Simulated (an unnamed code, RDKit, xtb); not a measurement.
# C4H9FGeSi: which of the isomers drawn lies lowest?

A sample of isomers of C4H9FGeSi is drawn. Aim: find which of them has the lowest free energy at 298.15 K, then its properties. The sample is small against all isomers, and the most stable one of this formula need not be in it.

The funnel: GFN2-xTB relaxations, single points with a density functional, relaxations at PBE0-D3(BJ)/def2-SVP, harmonic vibrations (at GFN2-xTB), and a last energy at a higher level. All values are calculated.

### Step 1. Candidates

Isomers were taken from a list of plausible structures; this is a sample, not all of them. That gives 10 candidates.

| label | SMILES | spin |
| --- | --- | --- |
| c002 | C#C[SiH2]C[CH2][GeH2][F] | singlet |
| c103 | FCC[SiH2]C#[C][GeH3] | singlet |
| c296 | CC#[C][GeH2][C@H](F)[SiH3] | singlet |
| c359 | CCC1=[CH][Ge@H]([F])[SiH2]1 | singlet |
| c372 | C#CC[CH2][GeH2][SiH2]F | singlet |
| c488 | [CH3][GeH2][C]1=C[C@H](F)[SiH2]1 | singlet |
| c582 | F[C@@H]1C[C@]12[SiH2][C@@H]2[GeH3] | singlet |
| c809 | C[CH2][GeH2][C]#C[SiH2]F | singlet |
| c839 | C[Si](C)(F)C#[C][GeH3] | singlet |
| c984 | CC[SiH2]C#[C][GeH2][F] | singlet |

Candidates are built by distance geometry, with a force field where one applies, in up to four conformers (letters a to d).

### Step 2. Cheap relaxation of all starts

All 21 starts are relaxed the same way. One of them, c984a (taken from a list of plausible isomers, embedded by distance geometry and UFF), in full:

start.xyz

```xyz
16
c984a
C     -0.555236    -3.333308     0.522735
C     -0.253437    -2.707441     1.848589
C      0.462707    -0.045100     0.573362
C      0.014899     0.868693    -0.171285
F     -1.930574     1.587605    -2.233830
Ge    -0.631893     2.230236    -1.264400
Si     1.060835    -1.386060     1.646511
H     -1.363395    -4.110119     0.656054
H      0.298948    -3.816947     0.058933
H     -0.989492    -2.605755    -0.208056
H      0.127299    -3.461383     2.552572
H     -1.130221    -2.238168     2.315415
H      1.438837    -0.802112     2.940302
H      2.293340    -1.949239     1.018225
H     -1.166497     3.378657    -0.398723
H      0.524787     2.748712    -2.186615
```

Started as:

```
xtb start.xyz --gfn 2 --opt
```

The log of the run, cut to the lines that bear on the results:

```text
* xtb version 6.7.1
[...]
          :  # basis functions                  49          :
[...]
          :  # electrons                        40          :
[...]
          :  Hamiltonian                  GFN2-xTB          :
[...]
          :  net charge                          0          :
          :  unpaired electrons                  0          :
[...]
   *** convergence criteria satisfied after 14 iterations ***
[...]
   *** GEOMETRY OPTIMIZATION CONVERGED AFTER 16 ITERATIONS ***
[...]
   *** convergence criteria satisfied after 3 iterations ***
[...]
         ::                     SUMMARY                     ::
         :::::::::::::::::::::::::::::::::::::::::::::::::::::
         :: total energy             -21.504793522037 Eh    ::
         :: gradient norm              0.000381702370 Eh/a0 ::
         :: HOMO-LUMO gap              4.319798773537 eV    ::
         ::.................................................::
         :: SCC energy               -21.779545745532 Eh    ::
         :: -> isotropic ES            0.024784939726 Eh    ::
         :: -> anisotropic ES          0.002052468964 Eh    ::
         :: -> anisotropic XC          0.010543015588 Eh    ::
         :: -> dispersion             -0.010489397620 Eh    ::
         :: repulsion energy           0.274752223495 Eh    ::
         :: add. restraining           0.000000000000 Eh    ::
         :: total charge              -0.000000000000 e     ::
         :::::::::::::::::::::::::::::::::::::::::::::::::::::
[...]
        20        2.0000           -0.3991050             -10.8602 (HOMO)
        21                         -0.2403553              -6.5404 (LUMO)
[...]
     #   Z          covCN         q      C6AA      α(0)
     1   6          3.764    -0.099    22.428     6.750
     2   6          3.698    -0.145    23.486     6.932
     3   6          1.863    -0.113    34.294     9.459
     4   6          1.878    -0.056    32.652     9.229
     5   9          0.715    -0.277    12.074     4.103
     6  32          3.490     0.247   169.361    23.501
     7  14          3.604     0.471    98.759    19.084
     8   1          0.925     0.031     2.572     2.508
     9   1          0.925     0.025     2.659     2.550
    10   1          0.925     0.032     2.562     2.503
    11   1          0.924     0.015     2.805     2.619
    12   1          0.924     0.023     2.693     2.566
    13   1          0.917    -0.089     5.207     3.569
    14   1          0.917    -0.080     4.913     3.467
[...]
     #   Z sym  total        # sym  WBO       # sym  WBO       # sym  WBO
 ---------------------------------------------------------------------------
     1   6      3.996 --     2      1.031     9      0.992    10      0.990
                             8      0.985
     2   6      3.981 --     1      1.031    11      0.984    12      0.981
                             7      0.886
     3   6      3.928 --     4      2.818     7      0.899
     4   6      3.966 --     3      2.818     6      0.915
     5   9      1.216 --     6      1.107
     6  32      3.762 --     5      1.107     4      0.915    15      0.816
                            16      0.816
     7  14      3.637 --     3      0.899    14      0.886     2      0.886
                            13      0.883
     8   1      0.999 --     1      0.985
     9   1      0.999 --     1      0.992
[...]
molecular dipole:
                 x           y           z       tot (Debye)
 q only:        0.987       0.082       0.829
   full:        0.777       0.003       0.784       2.805
molecular quadrupole (traceless):
[...]
          | TOTAL ENERGY              -21.504793522037 Eh   |
          | GRADIENT NORM               0.000381702370 Eh/α |
          | HOMO-LUMO GAP               4.319798773537 eV   |
           -------------------------------------------------
[...]
```

### Step 3. What the search left

21 of the 21 relaxations converged. 21 distinct structures remain:

| label | start | SMILES after | spin | energy (kcal/mol) |
| --- | --- | --- | --- | --- |
| c359a | drawn | CCC1=[CH][Ge@H]([F])[SiH2]1 | singlet | 0.0 |
| c372d | drawn | C#CC[CH2][GeH2][SiH2]F | singlet | 2.9 |
| c372b | drawn | C#CC[CH2][GeH2][SiH2]F | singlet | 3.0 |
| c372a | drawn | C#CC[CH2][GeH2][SiH2]F | singlet | 3.3 |
| c372c | drawn | C#CC[CH2][GeH2][SiH2]F | singlet | 4.0 |
| c809a | drawn | C[CH2][GeH2][C]#C[SiH2]F | singlet | 8.0 |
| c839a | drawn | C[Si](C)(F)C#[C][GeH3] | singlet | 16.4 |
| c984a | drawn | CC[SiH2]C#[C][GeH2][F] | singlet | 19.6 |
| c984b | drawn | CC[SiH2]C#[C][GeH2][F] | singlet | 19.8 |
| c002b | drawn | C#C[SiH2]C[CH2][GeH2][F] | singlet | 25.4 |
| c002c | drawn | C#C[SiH2]C[CH2][GeH2][F] | singlet | 25.7 |
| c002d | drawn | C#C[SiH2]C[CH2][GeH2][F] | singlet | 25.8 |
| c002a | drawn | C#C[SiH2]C[CH2][GeH2][F] | singlet | 25.9 |
| c488c | drawn | [CH3][GeH2][C]1=C[C@H](F)[SiH2]1 | singlet | 50.4 |
| c103a | drawn | FCC[SiH2]C#[C][GeH3] | singlet | 50.6 |
| c103b | drawn | FCC[SiH2]C#[C][GeH3] | singlet | 50.7 |
| c296a | drawn | CC#[C][GeH2][C@H](F)[SiH3] | singlet | 50.8 |
| c488b | drawn | [CH3][GeH2][C]1=C[C@H](F)[SiH2]1 | singlet | 50.8 |
| c103c | drawn | FCC[SiH2]C#[C][GeH3] | singlet | 50.9 |
| c488a | drawn | [CH3][GeH2][C]1=C[C@H](F)[SiH2]1 | singlet | 50.9 |
| c582a | drawn | F[C@@H]1C[C@]12[SiH2][C@@H]2[GeH3] | singlet | 55.1 |

### Step 4. Single points on the low minima

A choice of the minima (the low ones first, few conformers of a pattern, up to a cap) and the lowest that fell apart get a single point at r2SCAN-D4/def2-SVP on the tight-binding geometry, and one at HF/STO-3G for comparison. The lowest singlets are also tried as triplets at the same geometry (label ending in t). Within 30 kcal/mol but not screened, among others: c372a, c372c, c002d, c002a. The first, c359a:

input.yaml

```yaml
crystal:
  periodic: [false, false, false]
  atoms:
    - symbol: C
      position_ang: [0.842330, -1.192713, 0.725111]
    - symbol: C
      position_ang: [0.594351, 0.313155, 0.744905]
    - symbol: C
      position_ang: [-0.378976, 0.694728, 1.813667]
    - symbol: C
      position_ang: [-0.159045, 1.584504, 2.795601]
    - symbol: F
      position_ang: [-1.532165, 0.821821, 5.421128]
    - symbol: Ge
      position_ang: [-1.871456, 1.563993, 3.811968]
    - symbol: Si
      position_ang: [-2.136208, -0.006415, 2.015750]
    - symbol: H
      position_ang: [1.563947, -1.449950, -0.046998]
    - symbol: H
      position_ang: [-0.084499, -1.727810, 0.525720]
    - symbol: H
      position_ang: [1.231437, -1.522680, 1.685751]
    - symbol: H
      position_ang: [1.539931, 0.839973, 0.899283]
    - symbol: H
      position_ang: [0.192462, 0.620729, -0.225808]
    - symbol: H
      position_ang: [0.776889, 2.117459, 2.896239]
    - symbol: H
      position_ang: [-2.332477, 2.928417, 4.379265]
    - symbol: H
      position_ang: [-2.268047, -1.424614, 2.360733]
    - symbol: H
      position_ang: [-3.075248, 0.327790, 0.939110]
basis:
  gaussian:
    orbitals: def2-SVP
hamiltonian:
  xc: r2scan
  dispersion: d4
scf:
  lower_state_search: "off"
```

Started as:

```
dft run input.yaml --threads 4 --pin off --max-ram 7830MiB --events-out events.jsonl --progress --plain --runs-dir runs
```

The log of the run, cut to the lines that bear on the results:

```text
Warning: RAYON_NUM_THREADS=4 ignored (pool sized by the plan → 4); use --threads N
Functional definition: r2SCAN
  name "r2SCAN"
[...]
1849 factors; their error is unknown
[...]
mean field -71387.91260433 eV, -2623.4573997440 hartree, gradient 2.0e-6 eV, S^2 0.000000; 0 other end points of the search recorded, 0 dependent functions left out
reference -71387.91261690 eV, -2623.4574002060 hartree; 44, 44 occupied and 121, 121 virtual orbitals, 1849 factors
Total energy: -71388.02409878 eV, -2623.4614970895 hartree
Checks for a lower state left out: stability, starts, cluster_reference, orbital_swaps, neighbouring_geometries, increment
```

Run time: 2.3 s. Hardware: 4 threads of Arm Neoverse V2, shared host; peak memory 0.25 GiB.

Relative energies in kcal/mol, each column from its lowest structure that stays in one piece:

| label | SMILES | spin | GFN2-xTB | HF/STO-3G | r2SCAN-D4/def2-SVP |
| --- | --- | --- | --- | --- | --- |
| c839a | C[Si](C)(F)C#[C][GeH3] | singlet | 16.4 | 0.0 | 0.0 |
| c809a | C[CH2][GeH2][C]#C[SiH2]F | singlet | 8.0 | 21.6 | 20.4 |
| c359a | CCC1=[CH][Ge@H]([F])[SiH2]1 | singlet | 0.0 | 39.6 | 20.5 |
| c984a | CC[SiH2]C#[C][GeH2][F] | singlet | 19.6 | 27.4 | 32.4 |
| c984b | CC[SiH2]C#[C][GeH2][F] | singlet | 19.8 | 27.2 | 32.9 |
| c372d | C#CC[CH2][GeH2][SiH2]F | singlet | 2.9 | 47.3 | 36.1 |
| c372b | C#CC[CH2][GeH2][SiH2]F | singlet | 3.0 | 47.3 | 36.8 |
| c002b | C#C[SiH2]C[CH2][GeH2][F] | singlet | 25.4 | 48.6 | 41.9 |
| c002c | C#C[SiH2]C[CH2][GeH2][F] | singlet | 25.7 | 48.9 | 42.1 |
| c839at | C[Si](C)(F)C#[C][GeH3] | triplet | – | – | 110.1 |
| c359at | CCC1=[CH][Ge@H]([F])[SiH2]1 | triplet | – | – | 115.3 |
| c809at | C[CH2][GeH2][C]#C[SiH2]F | triplet | – | – | 127.1 |

Measured from c839a, GFN2-xTB misplaces c372b by 50 kcal/mol against r2SCAN-D4/def2-SVP, so minima dropped on its energies alone could hide the lowest isomer.

### Step 5. Relaxing the best candidates

3 candidates are relaxed at PBE0-D3(BJ)/def2-SVP (chosen among the lowest in one piece). The first, c839a:

input.yaml

```yaml
crystal:
  periodic: [false, false, false]
  atoms:
    - {symbol: C, position_ang: [-2.429707, 1.338256, 0.332850]}
    - {symbol: C, position_ang: [0.427203, 2.741695, 0.149826]}
    - {symbol: C, position_ang: [0.147370, -0.326143, -0.008083]}
    - {symbol: C, position_ang: [0.690395, -1.376744, 0.252358]}
    - {symbol: F, position_ang: [-0.816503, 1.372524, -1.997380]}
    - {symbol: Ge, position_ang: [1.529609, -3.024985, 0.653869]}
    - {symbol: Si, position_ang: [-0.674648, 1.294157, -0.379440]}
    - {symbol: H, position_ang: [-3.027226, 0.521302, -0.061780]}
    - {symbol: H, position_ang: [-2.424681, 1.248521, 1.414571]}
    - {symbol: H, position_ang: [-2.934669, 2.266486, 0.079425]}
    - {symbol: H, position_ang: [-0.019875, 3.694936, -0.119101]}
    - {symbol: H, position_ang: [1.397358, 2.685323, -0.335713]}
    - {symbol: H, position_ang: [0.596742, 2.746011, 1.221527]}
    - {symbol: H, position_ang: [1.547263, -3.877085, -0.568559]}
    - {symbol: H, position_ang: [2.924794, -2.758857, 1.109499]}
    - {symbol: H, position_ang: [0.762453, -3.702668, 1.739091]}
basis:
  gaussian: {orbitals: def2-SVP}
magnetization: {spin_polarized: false}
hamiltonian: {xc: pbe0, dispersion: d3bj}
scf: {lower_state_search: off}
relax: {f_tol: 0.006}
```

Started as:

```
dft run input.yaml --threads 4 --pin off --max-ram 7830MiB --events-out events.jsonl --progress --plain --runs-dir runs
```

The log of the run, cut to the lines that bear on the results:

```text
Warning: RAYON_NUM_THREADS=4 ignored (pool sized by the plan → 4); use --threads N
[...]
Functional definition: PBE0
  name "PBE0"
[...]
1798 factors; integrals over basis functions are off by at most 4.4e-4 eV
[...]
mean field -71375.14605564 eV, -2622.9882377333 hartree, gradient 3.1e-6 eV, S^2 0.000000; 0 other end points of the search recorded, 0 dependent functions left out
[...]
reference -71375.14609415 eV, -2622.9882391483 hartree; 44, 44 occupied and 121, 121 virtual orbitals, 1798 factors
relax step   1: F+E_penalty+E_count = -71375.47215697 eV  Δ(F+E_penalty+E_count) = +0.000e0 eV  max|allowed force component| = 1.545e0 eV/Å  Δτ_max = 0.0000 Å  (16 SCF iters, accepted)
[...]
relax step   5: F+E_penalty+E_count = -71375.59661498 eV  Δ(F+E_penalty+E_count) = -7.208e-5 eV  max|allowed force component| = 1.065e-2 eV/Å  Δτ_max = 0.0030 Å  (14 SCF iters, accepted)
[...]
Atom 7 at    -2.992568     0.505610    -0.061504 Å, force    -0.000335    -0.000271     0.000121 eV/Å
Atom 8 at    -2.343317     1.245543     1.423685 Å, force    -0.000111     0.000027     0.000597 eV/Å
Atom 9 at    -2.902911     2.282701     0.082847 Å, force    -0.000194     0.000390     0.000047 eV/Å
Atom 10 at    -0.058387     3.684045    -0.102267 Å, force    -0.000273     0.000824     0.000248 eV/Å
Atom 11 at     1.385321     2.661153    -0.339706 Å, force     0.000677     0.000415    -0.000157 eV/Å
Atom 12 at     0.557477     2.678538     1.238008 Å, force     0.000266    -0.000040     0.000563 eV/Å
Atom 13 at     1.534593    -3.882641    -0.599172 Å, force    -0.000016    -0.000409     0.000213 eV/Å
Atom 14 at     2.955962    -2.729189     1.131492 Å, force    -0.000206     0.000264     0.000282 eV/Å
Atom 15 at     0.727199    -3.703225     1.780050 Å, force    -0.000188     0.000316     0.000209 eV/Å
Dipole moment:     0.022620     0.007622     0.412063 e Å
Checks for a lower state left out: stability, starts, cluster_reference, orbital_swaps, neighbouring_geometries, increment
```

It took 16 s on 4 threads of Arm Neoverse V2, shared host; peak memory 0.48 GiB.

Energy change by step (eV): 0.0000, -0.1163, -0.1241, -0.1244, -0.1245, -0.1245.

After the run. Bond lengths: C3–C4 1.224 Å, C4–Ge6 1.903 Å, C1–Si7 1.859 Å, C2–Si7 1.859 Å, C3–Si7 1.838 Å, F5–Si7 1.634 Å, C1–H8 1.100 Å, C1–H9 1.101 Å, C1–H10 1.101 Å, C2–H11 1.101 Å, C2–H12 1.100 Å, C2–H13 1.101 Å, Ge6–H14 1.535 Å, Ge6–H15 1.535 Å, Ge6–H16 1.535 Å. Some angles: C3–C4–Ge6 179.4°, C4–C3–Si7 178.7°, C1–Si7–C2 113.9°, C1–Si7–C3 110.0°, C1–Si7–F5 107.9°, C2–Si7–C3 109.9°, C2–Si7–F5 107.9°, C3–Si7–F5 106.9°, C4–Ge6–H14 108.6°, C4–Ge6–H15 108.8°.

### Step 6. Ranking at PBE0-D3(BJ)/def2-SVP

| label | spin | r2SCAN-D4/def2-SVP (kcal/mol) | PBE0-D3(BJ)/def2-SVP, relaxed (kcal/mol) | time |
| --- | --- | --- | --- | --- |
| c839a | singlet | 0.0 | 0.0 | 16 s |
| c359a | singlet | 20.5 | 13.1 | 51 s |
| c809a | singlet | 20.4 | 19.4 | 32 s |

c839a: Bond lengths: C3–C4 1.224 Å, C4–Ge6 1.903 Å, C1–Si7 1.859 Å, C2–Si7 1.859 Å, C3–Si7 1.838 Å, F5–Si7 1.634 Å, C1–H8 1.100 Å, C1–H9 1.101 Å, C1–H10 1.101 Å, C2–H11 1.101 Å, C2–H12 1.100 Å, C2–H13 1.101 Å, Ge6–H14 1.535 Å, Ge6–H15 1.535 Å, Ge6–H16 1.535 Å. Some angles: C3–C4–Ge6 179.4°, C4–C3–Si7 178.7°, C1–Si7–C2 113.9°, C1–Si7–C3 110.0°, C1–Si7–F5 107.9°, C2–Si7–C3 109.9°, C2–Si7–F5 107.9°, C3–Si7–F5 106.9°, C4–Ge6–H14 108.6°, C4–Ge6–H15 108.8°.

c359a: Bond lengths: C1–C2 1.525 Å, C2–C3 1.498 Å, C3–C4 1.359 Å, C4–Ge6 1.947 Å, F5–Ge6 1.754 Å, C3–Si7 1.908 Å, Ge6–Si7 2.376 Å, C1–H8 1.100 Å, C1–H9 1.102 Å, C1–H10 1.101 Å, C2–H11 1.103 Å, C2–H12 1.106 Å, C4–H13 1.099 Å, Ge6–H14 1.539 Å, Si7–H15 1.495 Å, Si7–H16 1.498 Å. Some angles: C1–C2–C3 113.2°, C2–C3–C4 125.9°, C2–C3–Si7 128.1°, C4–C3–Si7 106.0°, C3–C4–Ge6 104.5°, C4–Ge6–F5 113.4°, C4–Ge6–Si7 74.2°, F5–Ge6–Si7 117.9°, C3–Si7–Ge6 75.1°, C1–C2–H11 110.5°.

c809a: Bond lengths: C1–C2 1.523 Å, C3–C4 1.225 Å, C2–Ge6 1.955 Å, C3–Ge6 1.914 Å, C4–Si7 1.824 Å, F5–Si7 1.624 Å, C1–H8 1.101 Å, C1–H9 1.102 Å, C1–H10 1.101 Å, C2–H11 1.103 Å, C2–H12 1.102 Å, Ge6–H13 1.538 Å, Ge6–H14 1.539 Å, Si7–H15 1.486 Å, Si7–H16 1.486 Å. Some angles: C1–C2–Ge6 113.3°, C3–C4–Si7 179.3°, C4–C3–Ge6 177.2°, C2–Ge6–C3 107.7°, C4–Si7–F5 109.1°, C1–C2–H11 111.4°, C1–C2–H12 111.1°, Ge6–C2–H11 107.2°, Ge6–C2–H12 107.0°, C2–C1–H8 111.3°.

### Step 7. Vibrations and thermal terms

The lowest few in one piece go on as finalists. In this search the thermal terms come from GFN2-xTB at its own nearest minimum. The first, c839a:

start.xyz

```xyz
16
c839a
C     -2.389775     1.339818     0.327632
C      0.400874     2.715380     0.148745
C      0.133920    -0.294628    -0.027657
C      0.676618    -1.355914     0.250570
F     -0.828732     1.396698    -2.028958
Ge     1.520992    -3.010124     0.663341
Si    -0.681389     1.308963    -0.404148
H     -2.992568     0.505610    -0.061504
H     -2.343317     1.245543     1.423685
H     -2.902911     2.282701     0.082847
H     -0.058387     3.684045    -0.102267
H      1.385321     2.661153    -0.339706
H      0.557477     2.678538     1.238008
H      1.534593    -3.882641    -0.599172
H      2.955962    -2.729189     1.131492
H      0.727199    -3.703225     1.780050
```

Started as:

```
xtb start.xyz --gfn 2 --ohess tight
```

The log of the run, cut to the lines that bear on the results:

```text
* xtb version 6.7.1
[...]
          :  # basis functions                  49          :
[...]
          :  # electrons                        40          :
[...]
          :  Hamiltonian                  GFN2-xTB          :
[...]
          :  net charge                          0          :
          :  unpaired electrons                  0          :
[...]
   *** convergence criteria satisfied after 14 iterations ***
[...]
   *** GEOMETRY OPTIMIZATION CONVERGED AFTER 7 ITERATIONS ***
[...]
   *** convergence criteria satisfied after 3 iterations ***
[...]
         ::                     SUMMARY                     ::
         :::::::::::::::::::::::::::::::::::::::::::::::::::::
         :: total energy             -21.509835177894 Eh    ::
         :: gradient norm              0.000745435789 Eh/a0 ::
         :: HOMO-LUMO gap              4.789960338983 eV    ::
         ::.................................................::
         :: SCC energy               -21.802407622196 Eh    ::
         :: -> isotropic ES            0.030757775083 Eh    ::
         :: -> anisotropic ES          0.003000981511 Eh    ::
         :: -> anisotropic XC          0.010211211322 Eh    ::
         :: -> dispersion             -0.010210949920 Eh    ::
         :: repulsion energy           0.292572444302 Eh    ::
         :: add. restraining           0.000000000000 Eh    ::
         :: total charge              -0.000000000000 e     ::
         :::::::::::::::::::::::::::::::::::::::::::::::::::::
[...]
        20        2.0000           -0.4052842             -11.0283 (HOMO)
        21                         -0.2292564              -6.2384 (LUMO)
[...]
molecular dipole:
                 x           y           z       tot (Debye)
 q only:        0.059      -0.042       0.612
   full:       -0.021       0.138       0.786       2.028
molecular quadrupole (traceless):
[...]
          | TOTAL ENERGY              -21.509835177889 Eh   |
          | TOTAL ENTHALPY            -21.389402695183 Eh   |
          | TOTAL FREE ENERGY         -21.440378259110 Eh   |
          | GRADIENT NORM               0.000745519541 Eh/α |
[...]
```

### Step 8. Thermal terms of the finalists

As xtb prints them, at 298.15 K, with its own treatment of low modes:

| label | SMILES | spin | lowest mode (cm⁻¹) | zero-point (kcal/mol) | G − E (kcal/mol) |
| --- | --- | --- | --- | --- | --- |
| c839a | C[Si](C)(F)C#[C][GeH3] | singlet | 27i | 67.8 | 43.6 |
| c359a | CCC1=[CH][Ge@H]([F])[SiH2]1 | singlet | 35 | 69.2 | 46.6 |
| c809a | C[CH2][GeH2][C]#C[SiH2]F | singlet | 5 | 67.3 | 43.0 |

c839a keeps an imaginary mode, a small one that points to a nearly free motion; the harmonic terms are rough for it.

[end of part 1 of 2]
